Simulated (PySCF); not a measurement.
# C₃H₈FNSi: core binding energies at several levels of theory

How much do the core binding energies of C₃H₈FNSi (`F[C@@H]1CN[SiH2]C1`) depend on the level of theory, and what does each level cost?

Programs: PySCF 2.14.0, with density-fitted response routines of our own. Each step states its level of theory. These are calculated values for one molecule in the gas phase, unless marked as measured. Atoms are numbered from 0 throughout.

### Step 1. The molecule as given

14 atoms, charge 0, multiplicity 1; geometry from: GFN2-xTB. The atoms were then displaced at random by about 0.01 Å, so the start is not that level's minimum.

Bonds of the start (Å): F0–C1 1.39, C1–C2 1.52, C2–N3 1.50, N3–Si4 1.69, Si4–C5 1.91, C5–C1 1.53, C1–H6 1.08, C2–H7 1.08, C2–H8 1.07, N3–H9 0.99, Si4–H10 1.45, Si4–H11 1.49, C5–H12 1.10, C5–H13 1.09.

### Step 2. Optimising the geometry at PBE0-D3(BJ)/def2-SVP

Job settings and geometry (Å):

```
{"job": {"xc": "PBE0", "basis": "def2-SVP", "d3": "d3bj", "grid": 1, "shake": 0.01, "kind": "geom"}, "charge": 0, "multiplicity": 1}
F     -1.260800     0.189780     1.620880
C     -1.177600     0.151860     0.233100
C     -0.602580    -1.204280    -0.149540
N      0.890620    -1.077620    -0.121140
Si     1.489270     0.495130     0.028040
C     -0.238110     1.262290    -0.231100
H     -2.188450     0.264670    -0.137990
H     -0.915170    -1.949370     0.569470
H     -0.935320    -1.482410    -1.122820
H      1.357070    -1.950830    -0.069600
H      2.417130     0.807900    -1.037180
H      2.059750     0.831420     1.358590
H     -0.453330     1.477550    -1.288520
H     -0.449630     2.168830     0.340060
```

Command:

```bash
> OMP_NUM_THREADS=1 python probes_run.py task.json out
```

One launch serves the whole session: the jobs run in the order shown.

Standard output:

```text
step   0  E = -562.52456486  max force = 0.042332
step   1  E = -562.52989175  max force = 0.011491
step   2  E = -562.53119108  max force = 0.003700
step   3  E = -562.53140291  max force = 0.001533
step   4  E = -562.53147470  max force = 0.001094
step   5  E = -562.53154022  max force = 0.000864
step   6  E = -562.53158818  max force = 0.000773
step   7  E = -562.53162227  max force = 0.000508
step   8  E = -562.53163861  max force = 0.000451
step   9  E = -562.53165122  max force = 0.000387
optimisation converged
```

Wall time 68 s (1 thread of Arm Neoverse V1, shared host); peak memory 0.52 GiB.

The steps of the relaxation:

```
step  energy from step 0 (eV)  largest force component (eV/Å)
   0                   0.0000                          2.1768
   1                  -0.1450                          0.5909
   2                  -0.1803                          0.1903
   3                  -0.1861                          0.0788
   4                  -0.1880                          0.0563
   5                  -0.1898                          0.0444
   6                  -0.1911                          0.0397
   7                  -0.1920                          0.0261
   8                  -0.1925                          0.0232
   9                  -0.1928                          0.0199
```

Close pairs (by a distance rule), those that changed most:

```
   bond  before (Å)  after (Å)  change (Å)
  C2–N3       1.499      1.447      -0.051
Si4–H10       1.447      1.498      +0.051
  C2–H8       1.066      1.110      +0.044
 N3–Si4       1.689      1.733      +0.044
  C2–H7       1.082      1.104      +0.022
  C1–H6       1.083      1.104      +0.021
  N3–H9       0.991      1.010      +0.019
 Si4–C5       1.908      1.893      -0.015
```

The final coordinates are the input of the step that follows.

```
                         at the end point                value
  point group (found at 0.08 Å tolerance)                   C1
rotational constants (GHz, main isotopes)  4.326, 2.683, 2.162
                        dipole moment (D)                 1.90
```

### Step 3. Core-electron binding energies: SCAN, X2C

Job settings and geometry (Å):

```
{"job": {"kind": "xps"}, "charge": 0, "multiplicity": 1}
F     -1.438529     0.396017     1.349850
C     -1.241354     0.259529    -0.014472
C     -0.650766    -1.120891    -0.282573
N      0.766570    -1.047667     0.001306
Si     1.404489     0.561711     0.082808
C     -0.243790     1.327235    -0.447026
H     -2.227146     0.369367    -0.498334
H     -1.173978    -1.844308     0.366681
H     -0.868739    -1.407488    -1.332126
H      1.262349    -1.920938     0.108548
H      2.525346     0.834437    -0.873216
H      1.884030     0.987312     1.436085
H     -0.259727     1.442432    -1.542993
H     -0.501631     2.296003     0.003436
```

Level: delta-SCF UKS SCAN, pcX-2 on the ionised atom, pcseg-1 elsewhere, spin-free X2C.

Standard output:

```text
ground state, core basis on atom 0 (F), 159 functions
  cycle   1  E = -563.73397117  |g| = 7.16e-01
  cycle   2  E = -563.57646241  |g| = 1.18e+00
  cycle   3  E = -563.82830313  |g| = 1.09e-01
  cycle   4  E = -563.83015136  |g| = 5.18e-02
  cycle   5  E = -563.83077690  |g| = 1.10e-02
  cycle   6  E = -563.83079709  |g| = 5.43e-03
  cycle   7  E = -563.83080239  |g| = 1.34e-03
  cycle   8  E = -563.83080341  |g| = 4.32e-04
  E(ground) = -563.87169312 Eh
hole in F 1s of atom 0
  cycle   1  E = -537.49781511  |g| = 2.58e+00
  cycle   2  E = -536.01017126  |g| = 2.59e+00
  cycle   3  E = -537.67813855  |g| = 1.18e+00
  cycle   4  E = -538.35468560  |g| = 3.30e-01
  cycle   5  E = -538.38068016  |g| = 1.65e-01
  cycle   6  E = -538.39153137  |g| = 5.71e-02
  cycle   7  E = -538.39300145  |g| = 5.13e-03
  cycle   8  E = -538.39300814  |g| = 3.36e-03
  cycle   9  E = -538.39301365  |g| = 8.95e-04
  cycle  10  E = -538.39301349  |g| = 3.01e-04
  E(ion) = -538.43964136 Eh   <S^2> = 0.7571   hole on atom = 1.000   binding energy = 692.041 eV
ground state, core basis on atom 1 (C), 159 functions
  cycle   1  E = -563.79076857  |g| = 9.06e-02
  cycle   2  E = -563.78906506  |g| = 1.25e-01
  cycle   3  E = -563.79146310  |g| = 2.13e-02
  cycle   4  E = -563.79153471  |g| = 5.07e-03
  cycle   5  E = -563.79154299  |g| = 8.21e-04
  cycle   6  E = -563.79154291  |g| = 1.33e-04
  E(ground) = -563.82956794 Eh
hole in C 1s of atom 1
  cycle   1  E = -552.46412841  |g| = 1.51e+00
  cycle   2  E = -549.40582186  |g| = 2.71e+00
  cycle   3  E = -552.67236166  |g| = 9.15e-01
  cycle   4  E = -552.94092263  |g| = 4.76e-01
  cycle   5  E = -553.01943794  |g| = 1.29e-01
  cycle   6  E = -553.02324900  |g| = 6.56e-02
  cycle   7  E = -553.02504701  |g| = 1.18e-02
  cycle   8  E = -553.02511592  |g| = 3.97e-03
  cycle   9  E = -553.02512694  |g| = 1.95e-03
  cycle  10  E = -553.02513035  |g| = 1.02e-03
  cycle  11  E = -553.02513113  |g| = 3.64e-04
  E(ion) = -553.06352006 Eh   <S^2> = 0.7724   hole on atom = 1.000   binding energy = 292.959 eV
ground state, core basis on atom 2 (C), 159 functions
  cycle   1  E = -563.78727490  |g| = 5.79e-02
  cycle   2  E = -563.78727133  |g| = 1.76e-02
  cycle   3  E = -563.78726103  |g| = 1.89e-02
  cycle   4  E = -563.78734095  |g| = 2.57e-03
  cycle   5  E = -563.78734167  |g| = 8.67e-04
  cycle   6  E = -563.78734196  |g| = 6.32e-05
  E(ground) = -563.82604571 Eh
hole in C 1s of atom 2
  cycle   1  E = -552.50720897  |g| = 1.51e+00
  cycle   2  E = -551.60722785  |g| = 1.99e+00
  cycle   3  E = -553.01261769  |g| = 3.82e-01
  cycle   4  E = -553.05011711  |g| = 2.43e-01
  cycle   5  E = -553.06823947  |g| = 6.38e-02
  cycle   6  E = -553.06954555  |g| = 1.41e-02
  cycle   7  E = -553.06962673  |g| = 8.12e-03
  cycle   8  E = -553.06966771  |g| = 2.25e-03
  cycle   9  E = -553.06967413  |g| = 1.07e-03
  cycle  10  E = -553.06967480  |g| = 6.58e-04
  cycle  11  E = -553.06967426  |g| = 1.73e-04
  E(ion) = -553.10729924 Eh   <S^2> = 0.7711   hole on atom = 1.000   binding energy = 291.672 eV
ground state, core basis on atom 3 (N), 159 functions
  cycle   1  E = -563.80036018  |g| = 7.44e-02
  cycle   2  E = -563.80028734  |g| = 2.87e-02
  cycle   3  E = -563.80022186  |g| = 3.40e-02
  cycle   4  E = -563.80044969  |g| = 4.08e-03
  cycle   5  E = -563.80045427  |g| = 4.63e-04
  E(ground) = -563.83758746 Eh
hole in N 1s of atom 3
  cycle   1  E = -548.23367224  |g| = 1.87e+00
  cycle   2  E = -547.51428586  |g| = 2.12e+00
  cycle   3  E = -548.88787720  |g| = 3.90e-01
  cycle   4  E = -548.93717047  |g| = 1.03e-01
  cycle   5  E = -548.94136485  |g| = 4.80e-02
  cycle   6  E = -548.94239166  |g| = 1.05e-02
  cycle   7  E = -548.94243224  |g| = 5.19e-03
  cycle   8  E = -548.94244015  |g| = 1.95e-03
  cycle   9  E = -548.94244112  |g| = 7.48e-04
  cycle  10  E = -548.94244229  |g| = 2.74e-04
  E(ion) = -548.97853849 Eh   <S^2> = 0.7651   hole on atom = 1.000   binding energy = 404.335 eV
ground state, core basis on atom 4 (Si), 170 functions
  cycle   1  E = -563.88392632  |g| = 2.88e-01
  cycle   2  E = -563.88399239  |g| = 4.12e-02
  cycle   3  E = -563.88396712  |g| = 3.31e-02
  cycle   4  E = -563.88413497  |g| = 9.63e-03
  cycle   5  E = -563.88415251  |g| = 1.42e-03
  cycle   6  E = -563.88415592  |g| = 1.56e-04
  E(ground) = -563.88199960 Eh
hole in Si 1s of atom 4
  cycle   1  E = -494.96096842  |g| = 4.35e+00
  cycle   2  E = -495.01226595  |g| = 2.17e+00
  cycle   3  E = -495.65446918  |g| = 7.80e-01
  cycle   4  E = -495.97381680  |g| = 2.91e-01
  cycle   5  E = -496.00721355  |g| = 1.43e-01
  cycle   6  E = -496.01658838  |g| = 3.32e-02
  cycle   7  E = -496.01697537  |g| = 1.36e-02
  cycle   8  E = -496.01705166  |g| = 4.45e-03
  cycle   9  E = -496.01706125  |g| = 8.22e-04
  cycle  10  E = -496.01706115  |g| = 3.92e-04
  E(ion) = -496.02301121 Eh   <S^2> = 0.7522   hole on atom = 1.000   binding energy = 1846.537 eV
hole in Si 2p of atom 4
  cycle   1  E = -559.62068423  |g| = 1.24e+00
  cycle   2  E = -559.45252185  |g| = 1.14e+00
  cycle   3  E = -559.89615608  |g| = 2.83e-01
  cycle   4  E = -559.93726013  |g| = 1.15e-01
  cycle   5  E = -559.94210839  |g| = 5.69e-02
  cycle   6  E = -559.94365816  |g| = 1.01e-02
  cycle   7  E = -559.94369189  |g| = 5.03e-03
  cycle   8  E = -559.94370238  |g| = 8.31e-04
  cycle   9  E = -559.94370366  |g| = 3.66e-04
  E(ion) = -559.95239803 Eh   <S^2> = 0.7519   hole on atom = 1.003   binding energy = 106.930 eV
  2p3/2 = 106.695 eV   2p1/2 = 107.319 eV
ground state, core basis on atom 5 (C), 159 functions
  cycle   1  E = -563.78677470  |g| = 6.19e-02
  cycle   2  E = -563.78676221  |g| = 2.83e-02
  cycle   3  E = -563.78688502  |g| = 1.97e-02
  cycle   4  E = -563.78697386  |g| = 4.25e-03
  cycle   5  E = -563.78697757  |g| = 6.71e-04
  cycle   6  E = -563.78697783  |g| = 2.37e-04
  E(ground) = -563.82612124 Eh
hole in C 1s of atom 5
  cycle   1  E = -552.54627258  |g| = 1.51e+00
  cycle   2  E = -551.78288429  |g| = 1.88e+00
  cycle   3  E = -553.06319401  |g| = 3.77e-01
  cycle   4  E = -553.09825430  |g| = 2.50e-01
  cycle   5  E = -553.11872269  |g| = 5.59e-02
  cycle   6  E = -553.11974872  |g| = 1.16e-02
  cycle   7  E = -553.11978787  |g| = 8.45e-03
  cycle   8  E = -553.11982347  |g| = 2.59e-03
  cycle   9  E = -553.11982609  |g| = 1.16e-03
  cycle  10  E = -553.11982799  |g| = 5.90e-04
  cycle  11  E = -553.11982860  |g| = 1.25e-04
  E(ion) = -553.15812747 Eh   <S^2> = 0.7682   hole on atom = 1.000   binding energy = 290.291 eV
```

Run time: 64 s. Hardware: 1 thread of Arm Neoverse V1, shared host; peak memory 0.69 GiB.

Binding energies by hole, beside the orbital energy of the ground state; the difference holds orbital relaxation and, for a density functional, its self-interaction error:

```
       hole  stands for                                        environment  ΔSCF (eV; 2p as the shell's mean)  −ε (eV)   ⟨S²⟩
  F1s on F0          F0                          fluorine on an sp3 carbon                             692.04    666.2  0.757
  C1s on C1          C1                                 sp3 CH bonded to F                             292.96    275.9  0.772
  C1s on C2          C2                                sp3 CH2 bonded to N                             291.67    274.6  0.771
  N1s on N3          N3  nitrogen bonded to C, Si, H, in a 5-membered ring                             404.34    385.5  0.765
Si1s on Si4         Si4  silicon bonded to C, N, 2 H, in a 5-membered ring                            1846.54   1793.3  0.752
Si2p on Si4         Si4  silicon bonded to C, N, 2 H, in a 5-membered ring                             106.90     96.1  0.752
  C1s on C5          C5                               sp3 CH2 bonded to Si                             290.29    273.5  0.768
```

With the spin-orbit splitting: Si4 2p3/2 106.69, 2p1/2 107.32 eV. The table gives each 2p level as the mean over the whole 2p shell (two parts 2p3/2, one part 2p1/2), which differs a little from the single hole in the log.

### Step 4. Core-electron binding energies: B3LYP, X2C

Same as in step 3 but for these lines:

```diff
@@ -1,2 +1,2 @@
-{"job": {"kind": "xps"}, "charge": 0, "multiplicity": 1}
+{"job": {"kind": "xps", "xc": "B3LYP"}, "charge": 0, "multiplicity": 1}
 F     -1.438529     0.396017     1.349850
```

Method: delta-SCF UKS B3LYP, pcX-2 on the ionised atom, pcseg-1 elsewhere, spin-free X2C.

Standard output:

```text
ground state, core basis on atom 0 (F), 159 functions
  cycle   1  E = -563.89410508  |g| = 6.46e-01
  cycle   2  E = -563.80265325  |g| = 9.89e-01
  cycle   3  E = -563.97007699  |g| = 7.30e-02
  cycle   4  E = -563.97082910  |g| = 3.72e-02
  cycle   5  E = -563.97115624  |g| = 5.92e-03
  cycle   6  E = -563.97116380  |g| = 2.25e-03
  cycle   7  E = -563.97116406  |g| = 4.05e-04
  E(ground) = -563.97109423 Eh
hole in F 1s of atom 0
  cycle   1  E = -537.64875691  |g| = 2.60e+00
  cycle   2  E = -537.07968343  |g| = 2.38e+00
  cycle   3  E = -538.32424132  |g| = 6.99e-01
  cycle   4  E = -538.50094637  |g| = 3.45e-01
  cycle   5  E = -538.54826688  |g| = 8.46e-02
  cycle   6  E = -538.55085244  |g| = 3.30e-02
  cycle   7  E = -538.55131595  |g| = 2.93e-03
  cycle   8  E = -538.55132121  |g| = 1.11e-03
  cycle   9  E = -538.55132129  |g| = 2.23e-04
  E(ion) = -538.55113432 Eh   <S^2> = 0.7548   hole on atom = 1.000   binding energy = 691.712 eV
ground state, core basis on atom 1 (C), 159 functions
  cycle   1  E = -563.92432695  |g| = 7.19e-02
  cycle   2  E = -563.92342634  |g| = 9.51e-02
  cycle   3  E = -563.92489435  |g| = 1.07e-02
  cycle   4  E = -563.92491112  |g| = 2.73e-03
  cycle   5  E = -563.92491314  |g| = 2.56e-04
  E(ground) = -563.92491182 Eh
hole in C 1s of atom 1
  cycle   1  E = -552.60154116  |g| = 1.52e+00
  cycle   2  E = -549.74184762  |g| = 2.65e+00
  cycle   3  E = -552.85990338  |g| = 8.44e-01
  cycle   4  E = -553.09457344  |g| = 4.05e-01
  cycle   5  E = -553.15286203  |g| = 1.00e-01
  cycle   6  E = -553.15577726  |g| = 4.13e-02
  cycle   7  E = -553.15644945  |g| = 6.91e-03
  cycle   8  E = -553.15647189  |g| = 1.85e-03
  cycle   9  E = -553.15647441  |g| = 8.56e-04
  cycle  10  E = -553.15647486  |g| = 4.30e-04
  E(ion) = -553.15655450 Eh   <S^2> = 0.7613   hole on atom = 1.000   binding energy = 293.022 eV
ground state, core basis on atom 2 (C), 159 functions
  cycle   1  E = -563.92162039  |g| = 4.52e-02
  cycle   2  E = -563.92157672  |g| = 2.56e-02
  cycle   3  E = -563.92166384  |g| = 1.59e-02
  cycle   4  E = -563.92171511  |g| = 2.65e-03
  cycle   5  E = -563.92171626  |g| = 3.21e-04
  E(ground) = -563.92176801 Eh
hole in C 1s of atom 2
  cycle   1  E = -552.64626189  |g| = 1.52e+00
  cycle   2  E = -551.99130778  |g| = 1.86e+00
  cycle   3  E = -553.16489143  |g| = 3.04e-01
  cycle   4  E = -553.19327184  |g| = 1.54e-01
  cycle   5  E = -553.20061222  |g| = 3.68e-02
  cycle   6  E = -553.20109080  |g| = 6.60e-03
  cycle   7  E = -553.20111216  |g| = 2.77e-03
  cycle   8  E = -553.20111812  |g| = 8.99e-04
  cycle   9  E = -553.20111887  |g| = 4.62e-04
  E(ion) = -553.20116815 Eh   <S^2> = 0.7604   hole on atom = 1.000   binding energy = 291.722 eV
ground state, core basis on atom 3 (N), 159 functions
  cycle   1  E = -563.93390023  |g| = 5.40e-02
  cycle   2  E = -563.93382350  |g| = 2.81e-02
  cycle   3  E = -563.93386078  |g| = 2.47e-02
  cycle   4  E = -563.93398016  |g| = 2.21e-03
  cycle   5  E = -563.93398099  |g| = 2.54e-04
  E(ground) = -563.93399691 Eh
hole in N 1s of atom 3
  cycle   1  E = -548.37776487  |g| = 1.88e+00
  cycle   2  E = -547.81028961  |g| = 2.06e+00
  cycle   3  E = -549.04596548  |g| = 3.06e-01
  cycle   4  E = -549.07698016  |g| = 6.42e-02
  cycle   5  E = -549.07854923  |g| = 2.47e-02
  cycle   6  E = -549.07884055  |g| = 3.85e-03
  cycle   7  E = -549.07884857  |g| = 1.30e-03
  cycle   8  E = -549.07884909  |g| = 5.52e-04
  cycle   9  E = -549.07884927  |g| = 2.37e-04
  E(ion) = -549.07894866 Eh   <S^2> = 0.7585   hole on atom = 1.000   binding energy = 404.226 eV
ground state, core basis on atom 4 (Si), 170 functions
  cycle   1  E = -563.99192152  |g| = 1.66e-01
  cycle   2  E = -563.99200283  |g| = 4.33e-02
  cycle   3  E = -563.99204707  |g| = 3.04e-02
  cycle   4  E = -563.99219585  |g| = 1.00e-02
  cycle   5  E = -563.99221693  |g| = 9.10e-04
  cycle   6  E = -563.99221845  |g| = 8.15e-05
  E(ground) = -563.99227983 Eh
hole in Si 1s of atom 4
  cycle   1  E = -495.10667811  |g| = 4.39e+00
  cycle   2  E = -495.39751318  |g| = 2.03e+00
  cycle   3  E = -495.97166822  |g| = 6.32e-01
  cycle   4  E = -496.14760197  |g| = 2.60e-01
  cycle   5  E = -496.17580607  |g| = 1.07e-01
  cycle   6  E = -496.18103136  |g| = 1.19e-02
  cycle   7  E = -496.18107669  |g| = 5.84e-03
  cycle   8  E = -496.18109254  |g| = 7.95e-04
  cycle   9  E = -496.18109248  |g| = 2.41e-04
  E(ion) = -496.18117664 Eh   <S^2> = 0.7517   hole on atom = 1.000   binding energy = 1845.234 eV
hole in Si 2p of atom 4
  cycle   1  E = -559.73614480  |g| = 1.23e+00
  cycle   2  E = -559.71231707  |g| = 1.02e+00
  cycle   3  E = -560.04021897  |g| = 2.01e-01
  cycle   4  E = -560.05872693  |g| = 9.28e-02
  cycle   5  E = -560.06200616  |g| = 3.72e-02
  cycle   6  E = -560.06265064  |g| = 4.68e-03
  cycle   7  E = -560.06266051  |g| = 1.28e-03
  cycle   8  E = -560.06266132  |g| = 3.18e-04
  E(ion) = -560.06277671 Eh   <S^2> = 0.7522   hole on atom = 1.002   binding energy = 106.927 eV
  2p3/2 = 106.693 eV   2p1/2 = 107.312 eV
ground state, core basis on atom 5 (C), 159 functions
  cycle   1  E = -563.92137427  |g| = 4.52e-02
  cycle   2  E = -563.92136133  |g| = 2.33e-02
  cycle   3  E = -563.92143983  |g| = 1.60e-02
  cycle   4  E = -563.92149741  |g| = 3.25e-03
  cycle   5  E = -563.92149924  |g| = 4.83e-04
  E(ground) = -563.92156099 Eh
hole in C 1s of atom 5
  cycle   1  E = -552.68618760  |g| = 1.52e+00
  cycle   2  E = -552.11374017  |g| = 1.78e+00
  cycle   3  E = -553.21821825  |g| = 2.91e-01
  cycle   4  E = -553.24375271  |g| = 1.56e-01
  cycle   5  E = -553.25144340  |g| = 3.16e-02
  cycle   6  E = -553.25181091  |g| = 5.30e-03
  cycle   7  E = -553.25182416  |g| = 2.14e-03
  cycle   8  E = -553.25182839  |g| = 7.50e-04
  cycle   9  E = -553.25182941  |g| = 3.64e-04
  E(ion) = -553.25197937 Eh   <S^2> = 0.7598   hole on atom = 1.000   binding energy = 290.334 eV
```

Run time: 68 s. Hardware: 1 thread of Arm Neoverse V1, shared host; peak memory 0.84 GiB.

The holes in one table. −ε is the ground-state orbital energy:

```
       hole  stands for                                        environment  ΔSCF (eV; 2p as the shell's mean)  −ε (eV)   ⟨S²⟩
  F1s on F0          F0                          fluorine on an sp3 carbon                             691.71    671.6  0.755
  C1s on C1          C1                                 sp3 CH bonded to F                             293.02    279.2  0.761
  C1s on C2          C2                                sp3 CH2 bonded to N                             291.72    277.9  0.760
  N1s on N3          N3  nitrogen bonded to C, Si, H, in a 5-membered ring                             404.23    389.2  0.759
Si1s on Si4         Si4  silicon bonded to C, N, 2 H, in a 5-membered ring                            1845.23   1802.8  0.752
Si2p on Si4         Si4  silicon bonded to C, N, 2 H, in a 5-membered ring                             106.90     98.7  0.752
  C1s on C5          C5                               sp3 CH2 bonded to Si                             290.33    276.8  0.760
```

With the spin-orbit splitting: Si4 2p3/2 106.69, 2p1/2 107.31 eV. The table gives each 2p level as the mean over the whole 2p shell (two parts 2p3/2, one part 2p1/2), which differs a little from the single hole in the log.

[end of part 1 of 4]
